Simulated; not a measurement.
# Si2P3: what a guessed cell relaxes into, part 2 of 3

The task: take a trial cell of Si2P3 to zero force and stress.

DFT PBE, scalar-relativistic, plane waves, PAW. The steps go on from the part before.

## (4) Another rough relaxation

The end of the coarse run is made exact in the group found at a tolerance of 0.06 Å and reduced to its primitive cell.

input.yaml reads:

```yaml
crystal:
  lattice:
    - [-2.2984251343, 2.2984251343, 3.708159004]
    - [2.2984251343, -2.2984251343, 3.708159004]
    - [2.2984251343, 2.2984251343, -3.708159004]
  atoms:
    - { symbol: Si, position: [0.6703564694, 0.6703564694, 0.0] }
    - { symbol: Si, position: [0.3296435306, 0.3296435306, 0.0] }
    - { symbol: P, position: [0.0, 0.0, 0.0] }
    - { symbol: P, position: [0.5, 0.0, 0.5] }
    - { symbol: P, position: [0.0, 0.5, 0.5] }
basis:
  ecutwfc: 420
kpoints:
  mp_grid: { grid: [6, 6, 6] }
hamiltonian:
  xc: pbe
scf:
  occupations: { method: gaussian, width: 0.1 }
  lower_state_search: "off"
output:
  forces: true
  stress: true
  eigenvalues: true
relax:
  adjacent_minimum: "off"
  f_tol: 0.04
  max_steps: 70
  cell: { stress_tol: 0.4 }
```

Started as:

```console
> dft run input.yaml --threads 1 --pin off --max-ram 2560MiB --backend cpu --events-out ev --progress --plain --runs-dir out
```

The log of the run:

```text
Warning: RAYON_NUM_THREADS=1 ignored (pool sized by the plan → 1); use --threads N
Engine: dft, aarch64-unknown-linux-gnu
Pseudopotentials: kind: paw
Pseudopotential: Si, paw, valence charge 4, recommended cutoff 420 eV (normal), Si.paw
Pseudopotential: P, paw, valence charge 5, recommended cutoff 420 eV (normal), P.paw
Functional definition: PBE
  parameter kappa = 0.804
  parameter beta = 0.06672455060314922
  exchange = pbe_x(kappa = kappa, mu = beta*pi^2/3)
  correlation = pbe_c(beta = beta)
Crystal: 5 atoms, lattice volume = 78.357 Å³
Basis set: ecut = 420 eV, 1541 PW (Γ), exchange–correlation on 72×72×72 points (8 copies of the dense FFT grid, shifted against one another)
Bands: 17, of which v1, the nominal top of the filled ones, is band 12 counted from 1 (11 counted from 0)
Symmetry: 16 space group operations
Space group: I4/mmm (ITA 139), of the structure as read, at distance tolerance 4.3e-5 Å
k-points: 30 of 216
Non-local potential: Si, projectors of the file, l = 0: 2, l = 1: 2, l = 2: 2
Non-local potential: P, projectors of the file, l = 0: 2, l = 1: 2, l = 2: 2
PAW form: soft (Blöchl's): semilocal exchange-correlation on the pseudo side does not see the compensation charge
PAW one-centre angular grid: Si, 110 points (default); XC on 64 Gauss nodes
PAW one-centre angular grid: P, 110 points (default); XC on 64 Gauss nodes
Initial density: superposition of atomic densities (neutral atoms: chi_scale 0, normalization atom), corrected by the library's trained network
Initial wavefunctions: pseudopotential atomic-orbital guess
Functional: x = pbe(κ = 0.804, μ = 0.2195149727645171), c = pbe(β = 0.06672455060314922)
SCF iter   1: F=—  HF=-3536.483225 eV  |F-HF|=—  |Δ(HF+E_count)|=         —  Δρ=4.05e-3  dr2=3.05e-2  ethr=1.77e-3  ⟨swp⟩=6.9  Hψ=3232  notcnv=0
preconditioner: auto → Kerker (q_TF=auto, 2.224 Å⁻¹)  [metal: Δε(μ)=0.019 eV  Ē_g=8.723 eV  σ=0.100 eV  W_gap=0.10  n_scr=14 (ndim 8)  ℏωp=20.1 eV  f_vac=0.000  D(μ)=3.84/eV (n_scr^D=34)]
SCF iter   2: F=—  HF=-3536.477922 eV  |F-HF|=—  |Δ(HF+E_count)|=   5.30e-3  Δρ=1.85e-3  dr2=4.86e-3  ethr=1.32e-4  ⟨swp⟩=1.5  Hψ=776  notcnv=0  defer=1
SCF iter   3: F=—  HF=-3536.477184 eV  |F-HF|=—  |Δ(HF+E_count)|=   7.38e-4  Δρ=4.49e-4  dr2=1.11e-4  ethr=2.12e-5  ⟨swp⟩=2.8  Hψ=781  notcnv=0  defer=1
SCF iter   4: F=—  HF=-3536.477197 eV  |F-HF|=—  |Δ(HF+E_count)|=   1.23e-5  Δρ=7.68e-5  dr2=5.51e-6  ethr=4.82e-7  ⟨swp⟩=2.7  Hψ=837  notcnv=0  defer=1
SCF iter   5: F=—  HF=-3536.477198 eV  |F-HF|=—  |Δ(HF+E_count)|=   1.65e-6  Δρ=1.66e-5  dr2=2.41e-7  ethr=2.40e-8  ⟨swp⟩=2.8  Hψ=801  notcnv=0  defer=1
SCF iter   6: F=-3536.477198 eV  HF=-3536.477198 eV  |F-HF|=1.38e-9  |Δ(HF+E_count)|=   2.57e-8  Δρ=2.87e-6  dr2=8.47e-9  ethr=4.35e-10  ⟨swp⟩=9.4  Hψ=2697  notcnv=0
SCF 1 converged in 6 iterations: F = -3536.477198 eV  dr2 = 8.47e-9
relax step   1: F+E_penalty+E_count = -3536.47719838 eV  Δ(F+E_penalty+E_count) = +0.000e0 eV  max|allowed force component| = 4.038e-1 eV/Å  Δτ_max = 0.0000 Å  P = +1.045 GPa  Ω = 78.357 Å³  (6 SCF iters, dr2 threshold 1.00e-7 eV, accepted)
Crystal: 5 atoms, lattice volume = 78.957 Å³
Basis set: ecut = 420 eV, 1557 PW (Γ), exchange–correlation on 72×72×72 points (8 copies of the dense FFT grid, shifted against one another)
Initial density: handed on by an earlier stage of this run
Initial wavefunctions: those handed on with the density
iter 1 solved again at ethr=2.39e-5 eV; its pass at ethr=3.10e-3 eV (dr2=5.50e-3 eV) is discarded
SCF iter   1: F=—  HF=-3536.510444 eV  |F-HF|=—  |Δ(HF+E_count)|=         —  Δρ=2.19e-3  dr2=5.63e-3  ethr=2.39e-5  ⟨swp⟩=1.7  Hψ=3520  notcnv=0
preconditioner: auto → Kerker (q_TF=auto, 2.221 Å⁻¹)  [metal: Δε(μ)=0.034 eV  Ē_g=8.677 eV  σ=0.100 eV  W_gap=0.19  n_scr=14 (ndim 8)  ℏωp=20.0 eV  f_vac=0.000  D(μ)=3.04/eV (n_scr^D=22)]
SCF iter   2: F=—  HF=-3536.509239 eV  |F-HF|=—  |Δ(HF+E_count)|=   1.21e-3  Δρ=1.25e-3  dr2=1.73e-3  ethr=2.39e-5  ⟨swp⟩=1.1  Hψ=514  notcnv=0
SCF iter   3: F=—  HF=-3536.508710 eV  |F-HF|=—  |Δ(HF+E_count)|=   5.29e-4  Δρ=1.12e-4  dr2=8.72e-6  ethr=7.51e-6  ⟨swp⟩=2.3  Hψ=760  notcnv=0
SCF iter   4: F=—  HF=-3536.508712 eV  |F-HF|=—  |Δ(HF+E_count)|=   2.20e-6  Δρ=4.23e-5  dr2=1.08e-6  ethr=2.17e-9  ⟨swp⟩=9.3  Hψ=3053  notcnv=0
SCF iter   5: F=-3536.508712 eV  HF=-3536.508712 eV  |F-HF|=5.72e-9  |Δ(HF+E_count)|=   2.96e-7  Δρ=4.69e-6  dr2=1.39e-8  ethr=2.17e-9  ⟨swp⟩=4.5  Hψ=1779  notcnv=0
SCF 2 converged in 5 iterations: F = -3536.508712 eV  dr2 = 1.39e-8
relax step   2: F+E_penalty+E_count = -3536.50871217 eV  Δ(F+E_penalty+E_count) = -3.151e-2 eV  max|allowed force component| = 2.727e-1 eV/Å  Δτ_max = 0.0217 Å  P = +0.737 GPa  Ω = 78.957 Å³  energy of the carried Pulay correction = -9.985e-5 eV  (5 SCF iters, dr2 threshold 5.00e-7 eV, accepted)
Crystal: 5 atoms, lattice volume = 80.294 Å³
Basis set: ecut = 420 eV, 1581 PW (Γ), exchange–correlation on 72×72×72 points (8 copies of the dense FFT grid, shifted against one another)
iter 1 solved again at ethr=6.67e-5 eV; its pass at ethr=3.10e-3 eV (dr2=1.53e-2 eV) is discarded
SCF iter   1: F=—  HF=-3536.506061 eV  |F-HF|=—  |Δ(HF+E_count)|=         —  Δρ=3.83e-3  dr2=1.68e-2  ethr=6.67e-5  ⟨swp⟩=1.6  Hψ=3712  notcnv=0
preconditioner: auto → Kerker (q_TF=auto, 2.215 Å⁻¹)  [metal: Δε(μ)=0.058 eV  Ē_g=8.605 eV  σ=0.100 eV  W_gap=0.31  n_scr=14 (ndim 8)  ℏωp=19.9 eV  f_vac=0.000  D(μ)=2.87/eV (n_scr^D=14)]
SCF iter   2: F=—  HF=-3536.502575 eV  |F-HF|=—  |Δ(HF+E_count)|=   3.49e-3  Δρ=2.12e-3  dr2=4.41e-3  ethr=6.67e-5  ⟨swp⟩=1.1  Hψ=514  notcnv=0
SCF iter   3: F=—  HF=-3536.501337 eV  |F-HF|=—  |Δ(HF+E_count)|=   1.24e-3  Δρ=2.77e-4  dr2=5.87e-5  ethr=1.92e-5  ⟨swp⟩=2.4  Hψ=749  notcnv=0
SCF iter   4: F=—  HF=-3536.501332 eV  |F-HF|=—  |Δ(HF+E_count)|=   4.76e-6  Δρ=6.89e-5  dr2=3.26e-6  ethr=2.55e-7  ⟨swp⟩=2.4  Hψ=852  notcnv=0
SCF iter   5: F=-3536.501333 eV  HF=-3536.501333 eV  |F-HF|=3.02e-8  |Δ(HF+E_count)|=   5.94e-7  Δρ=1.29e-5  dr2=1.67e-7  ethr=2.17e-9  ⟨swp⟩=8.3  Hψ=2756  notcnv=0
SCF 3 converged in 5 iterations: F = -3536.501333 eV  dr2 = 1.67e-7
relax step   3: F+E_penalty+E_count = -3536.50133278 eV  Δ(F+E_penalty+E_count) = +7.379e-3 eV  max|allowed force component| = 3.798e-1 eV/Å  Δτ_max = 0.0451 Å  P = -0.227 GPa  Ω = 80.294 Å³  energy of the carried Pulay correction = -3.199e-4 eV  (5 SCF iters, dr2 threshold 5.00e-7 eV, rejected (line search))
Crystal: 5 atoms, lattice volume = 79.982 Å³
Basis set: ecut = 420 eV, 1573 PW (Γ), exchange–correlation on 72×72×72 points (8 copies of the dense FFT grid, shifted against one another)
iter 1 solved again at ethr=3.55e-5 eV; its pass at ethr=3.10e-3 eV (dr2=8.16e-3 eV) is discarded
SCF iter   1: F=—  HF=-3536.519837 eV  |F-HF|=—  |Δ(HF+E_count)|=         —  Δρ=2.68e-3  dr2=7.84e-3  ethr=3.55e-5  ⟨swp⟩=1.5  Hψ=3634  notcnv=0
preconditioner: auto → Kerker (q_TF=auto, 2.217 Å⁻¹)  [metal: Δε(μ)=0.026 eV  Ē_g=8.623 eV  σ=0.100 eV  W_gap=0.15  n_scr=14 (ndim 8)  ℏωp=19.9 eV  f_vac=0.000  D(μ)=2.81/eV (n_scr^D=14)]
SCF iter   2: F=—  HF=-3536.518100 eV  |F-HF|=—  |Δ(HF+E_count)|=   1.74e-3  Δρ=1.52e-3  dr2=2.28e-3  ethr=3.41e-5  ⟨swp⟩=1.2  Hψ=515  notcnv=0
SCF iter   3: F=—  HF=-3536.517394 eV  |F-HF|=—  |Δ(HF+E_count)|=   7.05e-4  Δρ=1.57e-4  dr2=1.95e-5  ethr=9.93e-6  ⟨swp⟩=2.4  Hψ=769  notcnv=0
SCF iter   4: F=—  HF=-3536.517394 eV  |F-HF|=—  |Δ(HF+E_count)|=   3.49e-7  Δρ=4.64e-5  dr2=1.35e-6  ethr=8.47e-8  ⟨swp⟩=2.5  Hψ=861  notcnv=0
SCF iter   5: F=—  HF=-3536.517393 eV  |F-HF|=—  |Δ(HF+E_count)|=   6.61e-7  Δρ=6.34e-6  dr2=3.53e-8  ethr=5.86e-9  ⟨swp⟩=2.5  Hψ=820  notcnv=0
SCF iter   6: F=-3536.517393 eV  HF=-3536.517393 eV  |F-HF|=4.99e-10  |Δ(HF+E_count)|=   1.22e-8  Δρ=1.98e-6  dr2=2.97e-9  ethr=1.39e-11  ⟨swp⟩=7.6  Hψ=2670  notcnv=0
SCF 4 converged in 6 iterations: F = -3536.517393 eV  dr2 = 2.97e-9
relax step   4: F+E_penalty+E_count = -3536.51739325 eV  Δ(F+E_penalty+E_count) = -8.681e-3 eV  max|allowed force component| = 5.599e-2 eV/Å  Δτ_max = 0.0212 Å  P = -0.061 GPa  Ω = 79.982 Å³  energy of the carried Pulay correction = -2.689e-4 eV  (6 SCF iters, accepted)
Crystal: 5 atoms, lattice volume = 79.854 Å³
iter 1 solved again at ethr=1.47e-6 eV; its pass at ethr=3.10e-3 eV (dr2=3.37e-4 eV) is discarded
SCF iter   1: F=—  HF=-3536.521318 eV  |F-HF|=—  |Δ(HF+E_count)|=         —  Δρ=7.64e-4  dr2=4.95e-4  ethr=1.47e-6  ⟨swp⟩=3.0  Hψ=3541  notcnv=0
preconditioner: auto → Kerker (q_TF=auto, 2.217 Å⁻¹)  [metal: Δε(μ)=0.010 eV  Ē_g=8.627 eV  σ=0.100 eV  W_gap=0.06  n_scr=14 (ndim 8)  ℏωp=19.9 eV  f_vac=0.000  D(μ)=2.64/eV (n_scr^D=14)]
SCF iter   2: F=—  HF=-3536.521208 eV  |F-HF|=—  |Δ(HF+E_count)|=   1.11e-4  Δρ=4.40e-4  dr2=1.60e-4  ethr=1.47e-6  ⟨swp⟩=1.0  Hψ=510  notcnv=0
SCF iter   3: F=—  HF=-3536.521154 eV  |F-HF|=—  |Δ(HF+E_count)|=   5.37e-5  Δρ=3.30e-5  dr2=8.67e-7  ethr=6.94e-7  ⟨swp⟩=2.5  Hψ=860  notcnv=0
SCF iter   4: F=-3536.521154 eV  HF=-3536.521154 eV  |F-HF|=3.00e-8  |Δ(HF+E_count)|=   8.07e-8  Δρ=1.25e-5  dr2=1.01e-7  ethr=2.17e-9  ⟨swp⟩=7.4  Hψ=2567  notcnv=0
SCF 5 converged in 4 iterations: F = -3536.521154 eV  dr2 = 1.01e-7
relax step   5: F+E_penalty+E_count = -3536.52115398 eV  Δ(F+E_penalty+E_count) = -3.761e-3 eV  max|allowed force component| = 1.644e-2 eV/Å  Δτ_max = 0.0026 Å  P = -0.014 GPa  Ω = 79.854 Å³  energy of the carried Pulay correction = -2.479e-4 eV  (4 SCF iters, dr2 threshold 5.00e-7 eV, accepted)
Initial wavefunctions: pseudopotential atomic-orbital guess (no wavefunctions were taken with the density)
iter 1 solved again at ethr=2.07e-7 eV; its pass at ethr=3.10e-3 eV (dr2=4.76e-5 eV) is discarded
SCF iter   1: F=—  HF=-3536.521492 eV  |F-HF|=—  |Δ(HF+E_count)|=         —  Δρ=2.46e-5  dr2=1.30e-7  ethr=2.07e-7  ⟨swp⟩=3.5  Hψ=4799  notcnv=0
preconditioner: auto → Kerker (q_TF=auto, 2.217 Å⁻¹)  [metal: Δε(μ)=0.011 eV  Ē_g=8.627 eV  σ=0.100 eV  W_gap=0.06  n_scr=14 (ndim 8)  ℏωp=19.9 eV  f_vac=0.000  D(μ)=2.63/eV (n_scr^D=14)]
SCF iter   2: F=—  HF=-3536.521497 eV  |F-HF|=—  |Δ(HF+E_count)|=   5.00e-6  Δρ=1.39e-5  dr2=5.16e-8  ethr=5.67e-10  ⟨swp⟩=2.4  Hψ=807  notcnv=0
SCF iter   3: F=-3536.521497 eV  HF=-3536.521497 eV  |F-HF|=1.87e-9  |Δ(HF+E_count)|=   1.56e-7  Δρ=1.65e-6  dr2=1.25e-9  ethr=1.39e-11  ⟨swp⟩=5.6  Hψ=2778  notcnv=0
SCF 6 converged in 3 iterations: F = -3536.521497 eV  dr2 = 1.25e-9
relax step   6: F+E_penalty+E_count = -3536.52149689 eV  Δ(F+E_penalty+E_count) = -3.429e-4 eV  max|allowed force component| = 1.643e-2 eV/Å  Δτ_max = 0.0000 Å  P = -0.006 GPa  Ω = 79.854 Å³  stress off target by 2.13e-2 GPa  SCF on the basis re-selected at this cell (its energy is not comparable with the rows above)  (3 SCF iters)
basis re-selected at this cell: Δ(F+E_penalty+E_count) = -3.429e-4 eV, ΔP = +0.008 GPa vs the last step (what re-selecting the basis moved, of the pressure what is left beyond the Pulay correction that the steps carried, after the strain that the cell walked since its last selection, with what the two solves' SCF thresholds leave and, on support functions, any second-order correction that the steps lacked; it is no measure of the basis error at this ecutwfc). This SCF's stress stands 2.13e-2 GPa from its target on what of the cell is left free (relax.cell.stress_tol is 4.00e-1 GPa) and its largest allowed force component is 1.64e-2 eV/Å (relax.f_tol is 4.00e-2 eV/Å): within both
SCF converged after 3 iterations
Free energy (F): -3536.521497 eV
Harris-Foulkes:  -3536.521497 eV  (|F-HF|=1.87e-9)
Internal energy: -3536.508346 eV  (E = F + TS)
E sigma→0 (E₀):  -3536.514922 eV
Entropy (-TS):   -0.013151 eV (-2.630 meV/atom)
Fermi energy:    9.335229 eV
--- Per-component energies (eV) ---
  E_band       = 76.259149
  E_kinetic    = 293.374671
  E_local      = -147.760970  (includes V_loc(G=0)·N_el)
  E_nonlocal   = 151.090144
  E_hartree    = 41.902393
  E_xc         = -296.516537
  E_vxc        = -278.221981  (∫ρ·V_xc dr)
  E_paw        = -2731.869200  (= ΣΔE_a)
  E_vpaw       = -26.027516  (= ΣTr[D̂ρ^β])
  E_aug_tail   = 0.000024  (compensation charges beyond the density's cutoff)
  E_ewald      = -846.728872
  E_smearing   = -0.013151  (= −TS)
  E_closure    = -0.000000  (closes the sum)
  Σ components = -3536.521497   (vs F -3536.521497, Δ=0.00e0)
--- Forces (eV/Å), atoms counted from 1 ---
  atom   1  Si     0.00000000    -0.00000000     0.01642829
  atom   2  Si     0.00000000    -0.00000000    -0.01642829
  atom   3  P     -0.00000000     0.00000000     0.00000000
  atom   4  P      0.00000000     0.00000000     0.00000000
  atom   5  P      0.00000000     0.00000000    -0.00000000
  max |Σ_I F_I| component: 6.94e-17 eV/Å
--- Stress (GPa, compression-positive) ---
        0.001602       0.000000      -0.000000
        0.000000       0.001602      -0.000000
       -0.000000      -0.000000      -0.021309
  P = ⅓ Tr σ = -0.0060 GPa (-0.060 kbar)
--- Band table (eV; the first three rows and the last of 30) ---
  k-point 0: bands = ["-5.9719", "0.2031", "0.8475", "2.5120", "2.5120", "3.5568", "4.8251", "5.2134", "6.0986", "6.0986", "6.8429", "7.6457", "7.6457", "7.6975", "11.2746", "14.4851", "16.2189"]
  k-point 1: bands = ["-5.6267", "-0.6734", "-0.2476", "2.7561", "3.0110", "3.9935", "4.2477", "5.4717", "5.5196", "6.3633", "6.4706", "8.7641", "8.8259", "9.6606", "13.1460", "13.1653", "13.9908"]
  k-point 2: bands = ["-4.6158", "-1.5916", "-1.4226", "0.1670", "2.2678", "4.4395", "6.4892", "6.5160", "7.0305", "7.2207", "7.7146", "9.8022", "10.0910", "11.1446", "12.2176", "12.2852", "12.5442"]
  k-point 29: bands = ["-5.0287", "-0.4909", "-0.3741", "-0.2418", "1.6939", "1.6939", "6.6470", "6.6470", "6.9874", "8.8338", "9.7323", "10.0239", "11.5649", "11.6295", "11.6295", "12.4835", "13.4992"]
--- Relaxed structure (5 steps of the walk, 4 accepted, 1 SCFs on fresh bases) ---
  F+E_penalty+E_count = -3536.52149689 eV   max|allowed force component| = 1.643e-2 eV/Å   (the final SCF, on the basis selected at the relaxed cell)
  cell:  # Å, volume = 79.8539 Å³
    - [-2.3300310473675814, 2.3300310473675814, 3.677163680354364]
    - [2.3300310473675814, -2.3300310473675814, 3.677163680354364]
    - [2.3300310473675814, 2.3300310473675814, -3.677163680354364]
  atoms:
    - { symbol: Si, position: [0.6642070586338858, 0.6642070586338858, 8.387996534509598e-36] }
    - { symbol: Si, position: [0.33579294136611404, 0.33579294136611404, 2.451250140463847e-35] }
    - { symbol: P, position: [-8.903055119672853e-36, -8.117491432642895e-36, -1.7020546552315748e-35] }
    - { symbol: P, position: [0.49999999999999994, 1.7008443813317633e-35, 0.49999999999999994] }
    - { symbol: P, position: [2.241624520935452e-36, 0.49999999999999994, 0.49999999999999994] }
```

It took 17 s on 1 thread of Arm Neoverse V2, shared host; peak memory 0.35 GiB.

Relaxation path:

| step | energy from step 1 (eV/cell) | largest force component (eV/Å) | pressure (GPa) | volume (Å³) |
| --- | --- | --- | --- | --- |
| 1 | 0.0000 | 0.4038 | 1.05 | 78.36 |
| 2 | -0.0315 | 0.2727 | 0.74 | 78.96 |
| 3 | -0.0241 | 0.3798 | -0.23 | 80.29 |
| 4 | -0.0402 | 0.0560 | -0.06 | 79.98 |
| 5 | -0.0440 | 0.0164 | -0.01 | 79.85 |
| 6 | -0.0443 | 0.0164 | -0.01 | 79.85 |

Step 1 is the start. Step 6 repeats the geometry before it on a plane-wave basis chosen anew for that cell, so its energy need not be comparable with the rows above. Step 3 was tried and not accepted.

Lengths and angles in the start's conventional setting:

|  | before | after | change |
| --- | --- | --- | --- |
| a (Å) | 4.597 | 4.660 | +1.4 % |
| b (Å) | 4.597 | 4.660 | +1.4 % |
| c (Å) | 7.416 | 7.354 | -0.8 % |
| volume (Å³/atom) | 15.67 | 15.97 | +1.9 % |
| shortest distance (Å) | 2.298 | 2.330 | +1.4 % |
| space group (0.01 Å) | I4/mmm | I4/mmm | same |

Forces and stress were held to the start's 16 operations: a distortion of lower symmetry was not tested.

(Continued in part 3 of 3.)
